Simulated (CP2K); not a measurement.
# PM3 run of C3H8BN (SMILES NC1BCC1), part 2 of 2

CP2K 2026.2.

## Step 3: The distorted shape, same level

calc.py

```python
import numpy as np
from ase import Atoms
from ase.calculators.cp2k import CP2K

atoms = Atoms(['N', 'C', 'B', 'C', 'C', 'H', 'H', 'H', 'H', 'H', 'H', 'H', 'H'],
              positions=[(-1.779917, -0.245954, 0.012394),
                         (-0.495055, -0.419693, 0.487865),
                         (0.163151, 0.886400, 1.039305),
                         (1.355721, 0.625543, -0.149110),
                         (0.573918, -0.603891, -0.607978),
                         (-1.820351, 0.596438, -0.765772),
                         (-2.205704, -1.029102, -0.485291),
                         (-0.436034, -1.309141, 1.204029),
                         (0.050846, 1.640710, 1.979096),
                         (2.299752, 0.400024, 0.265325),
                         (1.195736, 1.470214, -0.858067),
                         (0.118614, -0.463110, -1.656161),
                         (1.075655, -1.469714, -0.486930)])
atoms.set_cell([14.5, 13.1, 13.6])
atoms.center()
inp = """
&FORCE_EVAL
  METHOD QUICKSTEP
  &DFT
    CHARGE 0
    MULTIPLICITY 1
    ! Quickstep
    &QS
      METHOD PM3
      EPS_DEFAULT 1.0E-10
      &SE
        &COULOMB
          CUTOFF [angstrom] 50
          RC_RANGE [angstrom] 0
        &END COULOMB
        &EXCHANGE
          CUTOFF [angstrom] 50
          RC_RANGE [angstrom] 0
        &END EXCHANGE
      &END SE
    &END QS
    ! no periodic images
    &POISSON
      PERIODIC NONE
      POISSON_SOLVER ANALYTIC
    &END POISSON
    &SCF
      SCF_GUESS ATOMIC
      EPS_SCF 1.0E-06
      MAX_SCF 50
      &OT ON
        MINIMIZER DIIS
        PRECONDITIONER FULL_SINGLE_INVERSE
      &END OT
      &OUTER_SCF
        EPS_SCF 1.0E-06
        MAX_SCF 10
      &END OUTER_SCF
    &END SCF
    &PRINT
      &MOMENTS
        PERIODIC F
        REFERENCE COM
        MAX_MOMENT 1
      &END MOMENTS
      &MO_CUBES
        NLUMO 5
        NHOMO -1
        WRITE_CUBE F
      &END MO_CUBES
      &HIRSHFELD OFF
      &END HIRSHFELD
    &END PRINT
  &END DFT
  ! structure
  &SUBSYS
  &END SUBSYS
&END FORCE_EVAL
"""
calculator = CP2K(command="cp2k.psmp -s", label="run", inp=inp, basis_set=None, basis_set_file=None, potential_file=None, pseudo_potential=None, xc=None, cutoff=None, max_scf=None, charge=None, uks=False,
            force_eval_method=None, print_level="LOW", poisson_solver=None, stress_tensor=False)
atoms.calc = calculator
print("E / eV:", round(atoms.get_potential_energy(), 6))
forces = atoms.get_forces()
print(np.array2string(forces, precision=5, suppress_small=True))
print("largest force / (eV/A): %.4f" % np.linalg.norm(forces, axis=1).max())
```

Started as:

```console
OMP_NUM_THREADS=1 python calc.py
```

Log:

```text
E / eV: -697.74244
[[-4.72577  2.87784 -3.78784]
 [ 2.14828 -2.38349  0.99294]
 [ 2.16642  0.05119 -0.75711]
 [-3.20189  1.11365  0.61584]
 [-1.94282  3.77898 -0.77069]
 [ 0.22528 -2.67068  2.58809]
 [ 0.75115  0.48877  0.62022]
 [-0.25423  0.87788 -0.29672]
 [-0.03526 -0.33213 -0.55997]
 [ 1.30077  0.24861  0.14259]
 [ 0.91488 -0.36811  0.37978]
 [ 0.82438 -0.50631  0.96977]
 [ 1.82883 -3.1762  -0.13691]]
largest force / (eV/A): 6.7054
```

run.out:

```text
CP2K| version string:                                       CP2K version 2026.2
 CP2K| Input file name                                                   run.inp

 GLOBAL| Basis set file name                                           BASIS_SET
 GLOBAL| Potential file name                                           POTENTIAL
 GLOBAL| Coordinate file name                                      __STD_INPUT__
 GLOBAL| Method name                                                        CP2K
 GLOBAL| Project name                                                        run
 GLOBAL| Run type                                                   ENERGY_FORCE
 GLOBAL| FFT library                                                       FFTW3
 GLOBAL| Diagonalization library                                       ScaLAPACK
 GLOBAL| Global print level                                                  LOW
 GLOBAL| Total number of message passing processes                             1
 GLOBAL| Number of threads for this process                                    1
 GLOBAL| CPU model name                                                  UNKNOWN

 GENERATE|  Preliminary Number of Bonds generated:                             0
 GENERATE|  Achieved consistency in connectivity generation.

 *** WARNING in qs_kind_types.F:2264 :: Information provided in the input ***
 *** file regarding BASIS for KIND <N> will be ignored!                   ***

 *** WARNING in qs_kind_types.F:2264 :: Information provided in the input ***
 *** file regarding BASIS for KIND <C> will be ignored!                   ***

 *** WARNING in qs_kind_types.F:2264 :: Information provided in the input ***
 *** file regarding BASIS for KIND <B> will be ignored!                   ***

 *** WARNING in qs_kind_types.F:2264 :: Information provided in the input ***
 *** file regarding BASIS for KIND <H> will be ignored!                   ***

                                   2008 - 2015

 SEMIEMPIRICAL|                             Coulomb Integral cutoff/taper values
 SEMIEMPIRICAL| Cutoff [a.u.]                                             94.486
 SEMIEMPIRICAL| Taper  [a.u.]                                             94.486
 SEMIEMPIRICAL| Range  [a.u.]                                              0.000

 SEMIEMPIRICAL|                            Exchange Integral cutoff/taper values
 SEMIEMPIRICAL| Cutoff [a.u.]                                             94.486
 SEMIEMPIRICAL| Taper  [a.u.]                                             94.486
 SEMIEMPIRICAL| Range  [a.u.]                                              0.000

 TOTAL NUMBERS AND MAXIMUM NUMBERS

  Total number of            - Atomic kinds:                                   4
                             - Atoms:                                         13
                             - Shell sets:                                    18
                             - Shells:                                        18
                             - Primitive Cartesian functions:                108
                             - Cartesian basis functions:                     28
                             - Spherical basis functions:                     28

  Maximum angular momentum of the orbital basis functions:                     1

 SCF PARAMETERS         Density guess:                                    ATOMIC
                        --------------------------------------------------------
                        max_scf:                                              50
                        max_scf_history:                                       0
                        max_diis:                                              4
                        --------------------------------------------------------
                        eps_scf:                                        1.00E-06
                        eps_scf_history:                                0.00E+00
                        eps_diis:                                       0.00E+00
                        eps_eigval:                                     1.00E-05
                        --------------------------------------------------------
                        level_shift [a.u.]:                             0.000000
                        --------------------------------------------------------
                        Outer loop SCF in use
                        No variables optimised in outer loop
                        eps_scf                                         1.00E-06
                        max_scf                                               10
                        No outer loop optimization
                        step_size                                       5.00E-01

 Extrapolation method: initial_guess

 Number of electrons:                                                         28
 Number of occupied orbitals:                                                 14
 Number of molecular orbitals:                                                14

 Number of orbital functions:                                                 28
 Number of independent orbital functions:                                     28

 SCF WAVEFUNCTION OPTIMIZATION

  ----------------------------------- OT ---------------------------------------
  Minimizer      : DIIS                : direct inversion
                                         in the iterative subspace
                                         using   7 DIIS vectors
                                         safer DIIS on
  Preconditioner : FULL_SINGLE_INVERSE : inversion of
                                         H + eS - 2*(Sc)(c^T*H*c+const)(Sc)^T
  Precond_solver : DEFAULT
  stepsize       :    0.08000000                  energy_gap     :    0.08000000
  eps_taylor     :   0.10000E-15                  max_taylor     :             4
  ----------------------------------- OT ---------------------------------------

  Step     Update method      Time    Convergence         Total energy    Change
  ------------------------------------------------------------------------------
     1 OT DIIS     0.80E-01    0.0     0.25664929       -19.6427364893 -1.96E+01
     2 OT DIIS     0.80E-01    0.0     0.17696764       -21.3953521742 -1.75E+00
     3 OT DIIS     0.80E-01    0.0     0.14567532       -22.2036339761 -8.08E-01
     4 OT DIIS     0.80E-01    0.0     0.12978250       -22.5747289333 -3.71E-01
     5 OT DIIS     0.80E-01    0.0     0.09100076       -23.3129084869 -7.38E-01
     6 OT DIIS     0.80E-01    0.0     0.11274973       -23.3867085511 -7.38E-02
     7 OT DIIS     0.80E-01    0.0     0.09528979       -23.6457697870 -2.59E-01
     8 OT DIIS     0.80E-01    0.0     0.10050527       -23.9470012340 -3.01E-01
     9 OT DIIS     0.80E-01    0.0     0.07848779       -24.1101550386 -1.63E-01
    10 OT SD       0.80E-01    0.0     0.05765673       -24.3802364008 -2.70E-01
    11 OT DIIS     0.80E-01    0.0     0.05472789       -24.4809575024 -1.01E-01
    12 OT SD       0.80E-01    0.0     0.06970501       -24.4636941060  1.73E-02
    13 OT SD       0.80E-01    0.0     0.05994102       -24.5976300588 -1.34E-01
    14 OT DIIS     0.80E-01    0.0     0.05444660       -24.7003589627 -1.03E-01
    15 OT DIIS     0.80E-01    0.0     0.04895823       -24.7740338656 -7.37E-02
    16 OT DIIS     0.80E-01    0.0     0.04786595       -24.8176318032 -4.36E-02
[... 26 lines of this table left out ...]
    43 OT DIIS     0.80E-01    0.0     0.00095331       -25.6391276358 -1.48E-04
    44 OT DIIS     0.80E-01    0.0     0.00090668       -25.6392635211 -1.36E-04
    45 OT DIIS     0.80E-01    0.0     0.00084366       -25.6394504690 -1.87E-04
    46 OT DIIS     0.80E-01    0.0     0.00079859       -25.6396201042 -1.70E-04
    47 OT DIIS     0.80E-01    0.0     0.00075455       -25.6398040350 -1.84E-04
    48 OT DIIS     0.80E-01    0.0     0.00071803       -25.6399571898 -1.53E-04
    49 OT DIIS     0.80E-01    0.0     0.00068419       -25.6401371137 -1.80E-04
    50 OT DIIS     0.80E-01    0.0     0.00065094       -25.6402693115 -1.32E-04

  Leaving inner SCF loop after reaching    50 steps.

  Core-core repulsion energy [eV]:                           2076.14917051317343
  Core Hamiltonian energy [eV]:                             -1044.56979589447496
  Two-electron integral energy [eV]:                        -3458.57317007955680
  Electronic energy [eV]:                                   -2773.85638093425359

  Total energy [eV]:                                         -697.70721042107971

  Atomic reference energy [eV]:                               699.09090396946590
  Heat of formation [kcal/mol]:                                31.90873378537333

  outer SCF iter =    1 RMS gradient =   0.65E-03 energy =        -25.6402693115

  ----------------------------------- OT ---------------------------------------
  Minimizer      : DIIS                : direct inversion
                                         in the iterative subspace
                                         using   7 DIIS vectors
                                         safer DIIS on
  Preconditioner : FULL_SINGLE_INVERSE : inversion of
                                         H + eS - 2*(Sc)(c^T*H*c+const)(Sc)^T
  Precond_solver : DEFAULT
  stepsize       :    0.08000000                  energy_gap     :    0.08000000
  eps_taylor     :   0.10000E-15                  max_taylor     :             4
  ----------------------------------- OT ---------------------------------------

  Step     Update method      Time    Convergence         Total energy    Change
  ------------------------------------------------------------------------------
     1 OT DIIS     0.80E-01    0.0     0.00390633       -25.6404010878 -1.32E-04
     2 OT DIIS     0.80E-01    0.0     0.00294268       -25.6408182858 -4.17E-04
     3 OT DIIS     0.80E-01    0.0     0.00127030       -25.6413791760 -5.61E-04
     4 OT DIIS     0.80E-01    0.0     0.00063268       -25.6415082401 -1.29E-04
     5 OT DIIS     0.80E-01    0.0     0.00036346       -25.6415434062 -3.52E-05
     6 OT DIIS     0.80E-01    0.0     0.00019171       -25.6415576884 -1.43E-05
     7 OT DIIS     0.80E-01    0.0     0.00011313       -25.6415615521 -3.86E-06
     8 OT DIIS     0.80E-01    0.0     0.00007940       -25.6415627499 -1.20E-06
     9 OT DIIS     0.80E-01    0.0     0.00005228       -25.6415634354 -6.86E-07
    10 OT DIIS     0.80E-01    0.0     0.00003313       -25.6415637530 -3.18E-07
    11 OT DIIS     0.80E-01    0.0     0.00002501       -25.6415638491 -9.61E-08
    12 OT DIIS     0.80E-01    0.0     0.00001181       -25.6415639342 -8.51E-08
    13 OT DIIS     0.80E-01    0.0     0.00000615       -25.6415639511 -1.69E-08
    14 OT DIIS     0.80E-01    0.0     0.00000421       -25.6415639543 -3.12E-09
    15 OT DIIS     0.80E-01    0.0     0.00000224       -25.6415639561 -1.82E-09
    16 OT DIIS     0.80E-01    0.0     0.00000123       -25.6415639566 -4.96E-10
    17 OT DIIS     0.80E-01    0.0     0.00000081       -25.6415639567 -1.25E-10

  *** SCF run converged in    17 steps ***

  Core-core repulsion energy [eV]:                           2076.14917051317343
  Core Hamiltonian energy [eV]:                             -1045.01011648154144
  Two-electron integral energy [eV]:                        -3457.76298707906108
  Electronic energy [eV]:                                   -2773.89161002107221

  Total energy [eV]:                                         -697.74243950789833

  Atomic reference energy [eV]:                               699.09090396946590
  Heat of formation [kcal/mol]:                                31.09633167935086

  outer SCF iter =    2 RMS gradient =   0.81E-06 energy =        -25.6415639567
  outer SCF loop converged in   2 iterations or   67 steps

 SE_DIPOLE| Dipole type                                             non-periodic
 SE_DIPOLE| Moment [a.u.]          -0.25077102       0.11249249       0.38072251
 SE_DIPOLE| Moment [Debye]         -0.63739629       0.28592737       0.96770002
 SE_DIPOLE| Derivative [a.u.]       0.00000000       0.00000000       0.00000000

 *** WARNING in qs_scf_post_se.F:140 :: Printing of MO cube files not ***
 *** implemented for Semi-Empirical method.                           ***

 ENERGY| Total FORCE_EVAL ( QS ) energy [hartree]            -25.641563956727417

 -------------------------------------------------------------------------------
 -                                                                             -
 -                                T I M I N G                                  -
 -                                                                             -
 -------------------------------------------------------------------------------
 SUBROUTINE                       CALLS  ASD         SELF TIME        TOTAL TIME
                                MAXIMUM       AVERAGE  MAXIMUM  AVERAGE  MAXIMUM
 CP2K                                 1  1.0    0.061    0.061    0.872    0.872
 qs_forces                            1  2.0    0.000    0.000    0.797    0.797
 qs_energies                          1  3.0    0.000    0.000    0.793    0.793
 scf_env_do_scf                       1  4.0    0.000    0.000    0.789    0.789
 scf_env_do_scf_inner_loop           67  5.0    0.004    0.004    0.771    0.771
 qs_scf_new_mos                      67  6.0    0.000    0.000    0.697    0.697
 qs_scf_loop_do_ot                   67  7.0    0.000    0.000    0.696    0.696
 ot_scf_mini                         67  8.0    0.001    0.001    0.663    0.663
 dbcsr_multiply_generic            1437 11.2    0.037    0.037    0.594    0.594
 ot_mini                             67  9.0    0.000    0.000    0.452    0.452
 qs_ot_get_derivative                67 10.0    0.000    0.000    0.377    0.377
 make_m2s                          2874 12.2    0.017    0.017    0.245    0.245
 qs_ot_get_derivative_diag           49 11.0    0.001    0.001    0.207    0.207
 multiply_cannon                   1437 12.2    0.099    0.099    0.168    0.168
 qs_ot_get_p                         69  8.9    0.000    0.000    0.154    0.154
 -------------------------------------------------------------------------------

 -------------------------------------------------------------------------------
```

Run time: 2 s. Hardware: 1 thread of Arm Neoverse N1, shared host; peak memory 0.14 GiB.

## Step 4: What came out

What follows sums up all 2 parts.

Level: PM3.

```
                              quantity          value
             first shape: total energy   -25.65964 Eh
            first shape: dipole moment         1.28 D
        first shape: heat of formation  19.8 kcal/mol
         distorted shape: total energy   -25.64156 Eh
        distorted shape: dipole moment         1.19 D
    distorted shape: heat of formation  31.1 kcal/mol
energy change with the atoms displaced       0.492 eV
```

**Reading.** With the atoms displaced the energy rises by 0.49 eV (11.3 kcal/mol). The first shape isn't relaxed at this level, so the change isn't measured from a minimum.
